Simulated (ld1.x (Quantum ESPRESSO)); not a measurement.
# Pseudopotential generation for francium: TM, PBE

Task: generate the file, and judge it by its errors in other configurations, its logarithmic derivatives, its ghosts and its cutoff.

Program: ld1.x (Quantum ESPRESSO) 7.5. Reference atom: PBE, scalar-relativistic, spherical and spin-unpolarised. All values are calculated.

## 1. Settings

Typed settings, in words:

```json
{
  "element": "francium (Fr, Z = 87)",
  "type": "norm-conserving Troullier–Martins (Kleinman–Bylander form)",
  "frozen core": "[Rn]",
  "valence charge": "1",
  "reference configuration": "7s1 7p0",
  "partial waves": "7s (bound): rc 3.65 bohr; 7p (bound, empty): rc 4.20 bohr; 6d channel at 0.3 Ry: rc 3.75 bohr",
  "local potential": "the d channel",
  "core correction": "not asked for"
}
```

The outer shells as boxes (Hund's rule for the drawing; the calculation is spin-unpolarised):

```
[Rn] core
7s [↑ ]
7p [  ][  ][  ]
```

## 2. The generation run

Fr.in

```
 &input
   title='Fr', zed=87., rel=1, dft='PBE', iswitch=3,
   config='[Rn] 6d-2 7s1 7p0',
   nld=3, rlderiv=4.55, eminld=-2.0, emaxld=5.0, deld=0.02
 /
 &inputp
   pseudotype=2, tm=.true., lloc=2,
   nlcc=.false.,
   file_pseudopw='Fr.UPF', file_wfcaegen='ae.wfc', file_wfcncgen='nc.wfc', file_beta='beta', file_chi='chi'
 /
3
7S  1  0   1.00   0.00  3.65  3.65  0.0
7P  2  1   0.00   0.00  4.20  4.20  0.0
6D  3  2  -2.00   0.30  3.75  3.75  0.0
 &test
   configts(1)='7s1 7p0'
 /
```

Run with:

```console
$ ld1.x < Fr.in > Fr.out
```

What the program wrote to Fr.out (without the banner and most projector matrices):

```text
     Program LD1 v.7.5
     --------------------------- All-electron run ----------------------------

     Fr
     scalar relativistic calculation

     atomic number is 87.00
     dft =PBE   lsd =0 sic =0 latt =0  beta=0.20 tr2=1.0E-14
     Exchange-correlation= PBE
                           (   1   4   3   4   0   0   0)
     mesh =1287 r(mesh) = 100.39294 a.u. xmin = -7.00 dx = 0.01250
     1 Ry =  13.60569312 eV, c = 137.03599908

     n l     nl                  e(Ry)          e(Ha)          e(eV)
     1 0     1S 1( 2.00)     -7454.2557     -3727.1278   -101420.3152
     2 0     2S 1( 2.00)     -1363.6448      -681.8224    -18553.3321
     2 1     2P 1( 6.00)     -1152.1225      -576.0612    -15675.4247
     3 0     3S 1( 2.00)      -336.3703      -168.1851     -4576.5508
     3 1     3P 1( 6.00)      -276.7859      -138.3930     -3765.8646
     4 0     4S 1( 2.00)       -81.3830       -40.6915     -1107.2723
     4 1     4P 1( 6.00)       -61.8903       -30.9452      -842.0611
     3 2     3D 1(10.00)      -220.7715      -110.3858     -3003.7498
     5 0     5S 1( 2.00)       -16.3009        -8.1504      -221.7846
     5 1     5P 1( 6.00)       -10.5502        -5.2751      -143.5433
     4 2     4D 1(10.00)       -40.8189       -20.4095      -555.3701
     6 0     6S 1( 2.00)        -2.0914        -1.0457       -28.4553
     5 2     5D 1(10.00)        -4.2350        -2.1175       -57.6198
     4 3     4F 1(14.00)       -17.9464        -8.9732      -244.1736
     6 1     6P 1( 6.00)        -0.8972        -0.4486       -12.2075
     7 0     7S 1( 1.00)        -0.1594        -0.0797        -2.1693
     7 1     7P 1( 0.00)        -0.0445        -0.0223        -0.6055

     final scf error:  1.7E-15 reached in  26 iterations

     Etot =  -48517.208602 Ry,  -24258.604301 Ha, -660110.251428 eV

     Ekin =   55907.774861 Ry,   27953.887430 Ha,  760664.027947 eV
     Encl = -121919.753412 Ry,  -60959.876706 Ha,-1658802.750553 eV
     Eh   =   18350.519882 Ry,    9175.259941 Ha,  249671.542162 eV
     Exc  =    -855.749933 Ry,    -427.874967 Ha,  -11643.070984 eV

     normalization and overlap integrals

     s(1S/1S) =  1.000000  <r> =   0.0148  <r2> =    0.0003  r(max) =   0.0090
     s(2S/2S) =  1.000000  <r> =   0.0622  <r2> =    0.0046  r(max) =   0.0528
     s(2P/2P) =  1.000000  <r> =   0.0572  <r2> =    0.0040  r(max) =   0.0443
     s(3S/3S) =  1.000000  <r> =   0.1604  <r2> =    0.0295  r(max) =   0.1491
     s(3P/3P) =  1.000000  <r> =   0.1635  <r2> =    0.0310  r(max) =   0.1491
     s(4S/4S) =  1.000000  <r> =   0.3501  <r2> =    0.1382  r(max) =   0.3317
     s(4P/4P) =  1.000000  <r> =   0.3751  <r2> =    0.1597  r(max) =   0.3531
     s(3D/3D) =  1.000000  <r> =   0.1484  <r2> =    0.0258  r(max) =   0.1220
     s(5S/5S) =  1.000000  <r> =   0.7497  <r2> =    0.6284  r(max) =   0.7023
     s(5P/5P) =  1.000000  <r> =   0.8475  <r2> =    0.8070  r(max) =   0.7859
     s(4D/4D) =  1.000000  <r> =   0.3914  <r2> =    0.1764  r(max) =   0.3576
     s(6S/6S) =  1.000000  <r> =   1.7622  <r2> =    3.4830  r(max) =   1.5826
     s(5D/5D) =  1.000000  <r> =   1.0341  <r2> =    1.2213  r(max) =   0.9018
     s(4F/4F) =  1.000000  <r> =   0.3972  <r2> =    0.1863  r(max) =   0.3156
     s(6P/6P) =  1.000000  <r> =   2.2592  <r2> =    5.7989  r(max) =   1.9330
     s(7S/7S) =  1.000000  <r> =   5.5138  <r2> =   34.7146  r(max) =   4.5795
     s(7P/7P) =  1.000000  <r> =   8.5605  <r2> =   84.0923  r(max) =   7.0048

     ------------------------ End of All-electron run ------------------------

     --------------------- Generating NC pseudopotential ---------------------

      Generating local pot.: lloc=2, matching radius rcloc =   3.7500

      Wfc   7S  rcut= 3.611  Using Troullier-Martins method

      Wfc   7P  rcut= 4.196  Using Troullier-Martins method

     ------------------- End of pseudopotential generation -------------------

     [... the all-electron block is printed once more ...]


     Computing logarithmic derivative in   4.55107
     Computing logarithmic derivative in   4.55107
     Computing the partial wave expansion
     R is outside the sphere for l=    0 j= 0.00
     R is outside the sphere for l=    1 j= 0.00
       no projector for channel:   2

     ---------------------- Testing the pseudopotential ----------------------

     Fr
     scalar relativistic calculation

     atomic number is 87.00   valence charge is  1.00
     dft =PBE   lsd =0 sic =0 latt =0  beta=0.20 tr2=1.0E-14
     mesh =1287 r(mesh) = 100.39294 xmin = -7.00 dx = 0.01250

     n l     nl             e AE (Ry)        e PS (Ry)    De AE-PS (Ry)
     1 0     7S   1( 1.00)       -0.15944       -0.15944       -0.00000
     2 1     7P   1( 0.00)       -0.04450       -0.04450       -0.00000

     eps = 5.9E-15  iter =  4

     Etot =  -48517.208602 Ry,  -24258.604301 Ha, -660110.251428 eV
     Etotps =    -0.276814 Ry,      -0.138407 Ha,      -3.766241 eV

     Ekin =       0.088565 Ry,       0.044282 Ha,       1.204985 eV
     Encl =      -0.499157 Ry,      -0.249579 Ha,      -6.791383 eV
     Ehrt =       0.163535 Ry,       0.081768 Ha,       2.225013 eV
     Ecxc =      -0.158766 Ry,      -0.079383 Ha,      -2.160122 eV
     Epseu=       0.129010 Ry,       0.064505 Ha,       1.755267 eV

     ---------------------- End of pseudopotential test ----------------------
```

Run time: 0.8 s. Hardware: 1 thread of Neoverse-V2, shared host. (Generation and the later configuration tests together.)

All-electron and pseudo partial waves u(r) = r·R(r), from the program's wave files:

```tsv
r (bohr)	7p AE	7p PS
0.210	-0.0220	0.0061
0.420	-0.0036	0.0230
0.630	0.0784	0.0464
0.840	0.0520	0.0707
1.050	-0.0208	0.0904
1.260	-0.0866	0.1019
1.470	-0.1273	0.1047
1.680	-0.1424	0.1008
1.890	-0.1370	0.0933
2.100	-0.1169	0.0854
2.310	-0.0873	0.0793
2.520	-0.0522	0.0764
2.730	-0.0144	0.0777
2.940	0.0239	0.0838
3.150	0.0616	0.0955
3.360	0.0977	0.1134
3.570	0.1318	0.1370
3.780	0.1636	0.1646
3.990	0.1930	0.1931
4.200	0.2200	0.2200
4.410	0.2445	0.2445
4.620	0.2667	0.2667
4.830	0.2866	0.2866
5.040	0.3043	0.3043
5.250	0.3198	0.3198
5.460	0.3332	0.3332
```

## 3. Testing the new file in other configurations

Fr.test.in

```
 &input
   title='Fr', zed=87., rel=1, dft='PBE', iswitch=2,
   config='[Rn] 6d-2 7s1 7p0'
 /
 &test
   file_pseudo='Fr.UPF', nconf=3,
   configts(1)='7s1 7p0',
   configts(2)='7s0.5 7p0',
   configts(3)='7s0 7p1'
 /
```

Run with:

```console
$ ld1.x < Fr.test.in > Fr.test.out
```

Fr.test.out, the pseudopotential blocks, each with the warnings that came before it (excerpt; [...] marks lines left out):

```text
     ---------------------- Testing the pseudopotential ----------------------

     Fr
     scalar relativistic calculation

     atomic number is 87.00   valence charge is  1.00
     dft =PBE   lsd =0 sic =0 latt =0  beta=0.20 tr2=1.0E-14
     mesh =1287 r(mesh) = 100.39294 xmin = -7.00 dx = 0.01250

     n l     nl             e AE (Ry)        e PS (Ry)    De AE-PS (Ry)
     1 0     7S   1( 1.00)       -0.15944       -0.15944       -0.00000
     2 1     7P   1( 0.00)       -0.04450       -0.04450       -0.00000

     eps = 7.5E-15  iter =  5

     Etot =  -48517.208602 Ry,  -24258.604301 Ha, -660110.251427 eV
     Etotps =    -0.276814 Ry,      -0.138407 Ha,      -3.766242 eV

     Ekin =       0.088565 Ry,       0.044282 Ha,       1.204984 eV
     Encl =      -0.499157 Ry,      -0.249579 Ha,      -6.791383 eV
     Ehrt =       0.163535 Ry,       0.081768 Ha,       2.225013 eV
     Ecxc =      -0.158766 Ry,      -0.079383 Ha,      -2.160122 eV
     Epseu=       0.129010 Ry,       0.064505 Ha,       1.755267 eV

     ---------------------- End of pseudopotential test ----------------------

     BEWARE! Errors in PS-KS equations
     Warning: n=1, l=0 expected 0 nodes, found 1
     ---------------------- Testing the pseudopotential ----------------------

     Fr
     [...]
     n l     nl             e AE (Ry)        e PS (Ry)    De AE-PS (Ry)
     1 0     7S   1( 0.50)       -0.29443       -0.37313        0.07869  !
     2 1     7P   1( 0.00)       -0.14746       -0.17100        0.02355  !

     eps = 1.3E-25  iter =  4

     Etot =  -48517.095869 Ry,  -24258.547934 Ha, -660108.717608 eV
     Etotps =    -0.186563 Ry,      -0.093282 Ha,      -2.538323 eV
     dEtot_ae =       0.112734 Ry
     dEtot_ps =       0.090250 Ry,   Delta E=       0.022483 Ry

     [...]
     ---------------------- End of pseudopotential test ----------------------

     ---------------------- Testing the pseudopotential ----------------------

     Fr
     [...]
     n l     nl             e AE (Ry)        e PS (Ry)    De AE-PS (Ry)
     1 0     7S   1( 0.00)       -0.21564       -0.21564        0.00000
     2 1     7P   1( 1.00)       -0.09354       -0.07454       -0.01899  !

     eps = 5.6E-15  iter = 40

     Etot =  -48517.090508 Ry,  -24258.545254 Ha, -660108.644679 eV
     Etotps =    -0.180645 Ry,      -0.090322 Ha,      -2.457796 eV
     dEtot_ae =       0.118094 Ry
     dEtot_ps =       0.096169 Ry,   Delta E=       0.021925 Ry

     [...]
     ---------------------- End of pseudopotential test ----------------------
```

1 test gave no usable energy difference (7s0.5 7p0).

Excitation and ionisation energies from 7s1 7p0, with the error of the potential.

| valence configuration | charge | ΔE all-electron (eV) | error AE − PS (meV) |
| --- | --- | --- | --- |
| 7s0 7p1 | 0 | 1.607 | +298 |

## 4. Scattering by logarithmic derivatives

Taken from the files of the generation run. The phase is arctan(r·u′/u) with u = r·R, unwrapped, with energies in Ry. A pole is an energy at which the radial function vanishes at the test radius. The pseudo phase is shifted by a multiple of π to meet the all-electron one at the reference energy. Levels narrower than the energy grid can be missing from the poles. Where the grid stepped over a known ghost or core level, its pole and its step of π were put in at the level's energy. The last column is the largest difference on the grid between −1 and +1 Ry.

| channel | radius (bohr) | reference (Ry) | poles AE | poles PS | window around the reference with phases within 0.05 rad (Ry) | largest difference near zero (rad) |
| --- | --- | --- | --- | --- | --- | --- |
| s | 4.55 | -0.16 | 0.68, 3.85 | -0.19, 0.74, 3.04 | -0.2 to 1.7 | 3.132 |
| p | 4.55 | -0.04 | -0.85, 1.45, 4.90 | 0.11, 2.60 | -0.5 to 0.0 | 2.740 |
| d | 4.55 | 0.30 | 0.43, 2.79 | 0.43, 2.66 | below 1.2 | 0.006 |

Phases (rad) along the scan:

```tsv
E (Ry)	s AE	s PS	d AE	d PS
-2.00	1.415	4.540	1.414	1.414
-1.52	1.370	4.506	1.389	1.389
-1.04	1.308	4.443	1.349	1.348
-0.56	1.133	4.259	1.255	1.254
-0.08	-0.486	-0.464	0.551	0.545
0.40	-1.466	-1.445	-1.550	-1.550
0.88	-1.624	-1.606	-1.800	-1.805
1.36	-1.748	-1.732	-2.729	-2.893
1.84	-2.104	-2.255	-4.444	-4.479
2.32	-4.186	-4.474	-4.635	-4.654
2.80	-4.559	-4.668	-4.713	-4.733
3.28	-4.653	-4.752	-4.775	-4.808
3.76	-4.704	-4.853	-4.860	-4.965
4.24	-4.745	-5.307	-5.142	-6.755
4.72	-4.790	-7.549	-7.338	-7.671
```

## 5. Cutoff and ghost test in a Bessel basis

This step uses the generator's waves and projectors in a separate script. Basis: spherical Bessel functions vanishing at 20 bohr, q² up to the cutoff; potential fixed at the reference.

All-electron valence levels (Ry): 7s -0.1594, 7p -0.0445. The lowest levels of each channel (Ry) by cutoff; the last column sums, over occupied levels, occupation times the distance from the level at 400 Ry. A positive value at high cutoff is not a bound level.

```tsv
cutoff (Ry)	s #1	s #2	p #1	d #1	f #1	Σ f·Δε (mRy)
6	-0.1802	-0.1588	-0.0418	-0.0152	0.0777	0.6
8	-0.1840	-0.1590	-0.0427	-0.0154	0.0777	0.4
10	-0.1856	-0.1593	-0.0430	-0.0154	0.0777	0.2
400	-0.1872	-0.1594	-0.0436	-0.0154	0.0777	0.0
```

The sum stays within 10 mRy from 6 Ry or less and within 1 mRy from 6 Ry or less. The sum leaves out empty levels, which can need more. Ghost test: ghost state, bound below the all-electron valence or empty levels of the same l: s at -2.55 eV.

## 6. Outcome

| quantity | value |
| --- | --- |
| cutoffs for 10 and 1 mRy, occupied levels | 6 Ry or less and 6 Ry or less |
| bound ghosts | s at -2.55 eV |
| largest test error (AE − PS) | +298 meV, for 7s0 7p1 (1 test unsolved) |
| largest phase difference near zero energy, channels read | 3.132 rad |

What this shows: It has a bound ghost (s), a state that the atom doesn't have, and that rules the file out. By total energies transferability is poor: the largest error is 298 meV on 1.6 eV, for 7s0 7p1. Of the tests 1 gave no usable energy difference, which is a warning in itself. By its cutoff, 6 Ry or less for the looser tolerance, it is soft on the atom at that tolerance. A step near π is an extra or missing state, not a misfit of shape. The pseudo curves have poles with no partner nearby in the atom's: s at -0.19 Ry, p at 0.11 Ry. At positive energy that is a spurious or a displaced resonance. All of this concerns the isolated atom, not yet a solid.
